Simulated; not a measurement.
**AlB2Sb3: from a guess to a relaxed structure**

Where does this trial cell of AlB2Sb3 go when cell and atoms are let free?

Computed with an electronic-structure code (DFT PBE, scalar-relativistic, plane waves, PAW, unless a step's input says otherwise).

### Step 1. Starting point

Symmetry: I-4m2, No. 119, tetragonal system. Conventional cell: a = 3.853 Å, b = 3.853 Å, c = 16.347 Å, α = 90.00°, β = 90.00°, γ = 90.00°. Al (site symmetry -4m2) has 4 Sb at 2.36 Å as nearest neighbours. Around B (site symmetry 2mm) lie 4 Sb at 2.36 Å. Around Sb (site symmetry -4m2) lie 4 B at 2.36 Å. Around Sb (site symmetry 2mm) lie 2 Al at 2.36 Å and 2 B at 2.36 Å.

Coordinates:

```xyz
6
Lattice="-1.9265 1.9265 8.1735 1.9265 -1.9265 8.1735 1.9265 1.9265 -8.1735" Properties=species:S:1:pos:R:3 pbc="T T T"
Al    0.0000    0.0000    0.0000
B     0.0000    0.0000   10.8980
B     0.0000    0.0000    5.4490
Sb    1.9265    0.0000    4.0868
Sb    0.0000    1.9265    6.8113
Sb    0.0000    1.9265    1.3623
```

The start is an ordering of an alloy on its end members' structure types: elements ordered on the sites of the AlSb type, B/Al on Al (I-4m2, No. 119).

### Step 2. The guess as it stands, on a coarse mesh

File input.yaml:

```yaml
crystal:
  lattice:
    - [-1.92651356, 1.92651356, 8.17350481]
    - [1.92651356, -1.92651356, 8.17350481]
    - [1.92651356, 1.92651356, -8.17350481]
  atoms:
    - { symbol: Al, position: [0.0, 0.0, 0.0] }
    - { symbol: B, position: [0.66666667, 0.66666667, 0.0] }
    - { symbol: B, position: [0.33333333, 0.33333333, 0.0] }
    - { symbol: Sb, position: [0.25, 0.75, 0.5] }
    - { symbol: Sb, position: [0.91666667, 0.41666667, 0.5] }
    - { symbol: Sb, position: [0.58333333, 0.08333333, 0.5] }
basis:
  ecutwfc: 420
kpoints:
  mp_grid: { grid: [6, 6, 6] }
hamiltonian:
  xc: pbe
scf:
  occupations: { method: gaussian, width: 0.1 }
  lower_state_search: "off"
output:
  forces: true
  stress: true
  eigenvalues: true
```

Launch:

```
$ dft run input.yaml --threads 1 --pin off --max-ram 2560MiB --backend cpu --events-out ev --progress --plain --runs-dir out
```

The program printed, cut to the lines that bear on the results:

```text
Warning: RAYON_NUM_THREADS=1 ignored (pool sized by the plan → 1); use --threads N
[...]
Pseudopotentials: kind: paw
Pseudopotential: Al, paw, valence charge 3, recommended cutoff 420 eV (normal), Al.paw
Pseudopotential: B, paw, valence charge 3, recommended cutoff 420 eV (normal), B.paw
Pseudopotential: Sb, paw, valence charge 15, recommended cutoff 420 eV (normal), Sb.paw
Functional definition: PBE
[...]
Crystal: 6 atoms, lattice volume = 121.342 Å³
Basis set: ecut = 420 eV, 2343 PW (Γ), FFT grids on a1+a3, a2+a3, a3, exchange–correlation on 54×54×120 points (8 copies of the dense FFT grid, shifted against one another)
Bands: 33, of which v1, the nominal top of the filled ones, is band 27 counted from 1 (26 counted from 0)
[...]
SCF converged after 7 iterations
Free energy (F): -20299.236996 eV
[...]
E sigma→0 (E₀):  -20299.236996 eV
Entropy (-TS):   -0.000001 eV (-0.000 meV/atom)
Fermi energy:    9.995818 eV
[...]
--- Forces (eV/Å), atoms counted from 1 ---
  atom   1  Al    -0.00000000     0.00000000     0.00000000
  atom   2  B     -0.00000000     0.00000000     0.31603046
  atom   3  B     -0.00000000    -0.00000000    -0.31603046
  atom   4  Sb     0.00000000     0.00000000    -0.00000000
  atom   5  Sb     0.00000000     0.00000000    -4.33443955
  atom   6  Sb     0.00000000     0.00000000     4.33443955
[...]
--- Stress (GPa, compression-positive) ---
       11.267567       0.000000       0.000000
        0.000000      11.267567      -0.000000
        0.000000       0.000000      10.144472
  P = ⅓ Tr σ = 10.8932 GPa (108.932 kbar)
--- Band table (eV; the first three rows and the last of 30) ---
[...]
```

It took 7.3 s on 1 thread of Intel Xeon Platinum 8488C (Sapphire Rapids), shared host; peak memory 0.43 GiB.

The probe gives pressure 10.9 GPa, largest force 4.33 eV/Å, gap on this mesh 0.52 eV. A cheap, loose relaxation comes first.

[end of part 1 of 3]
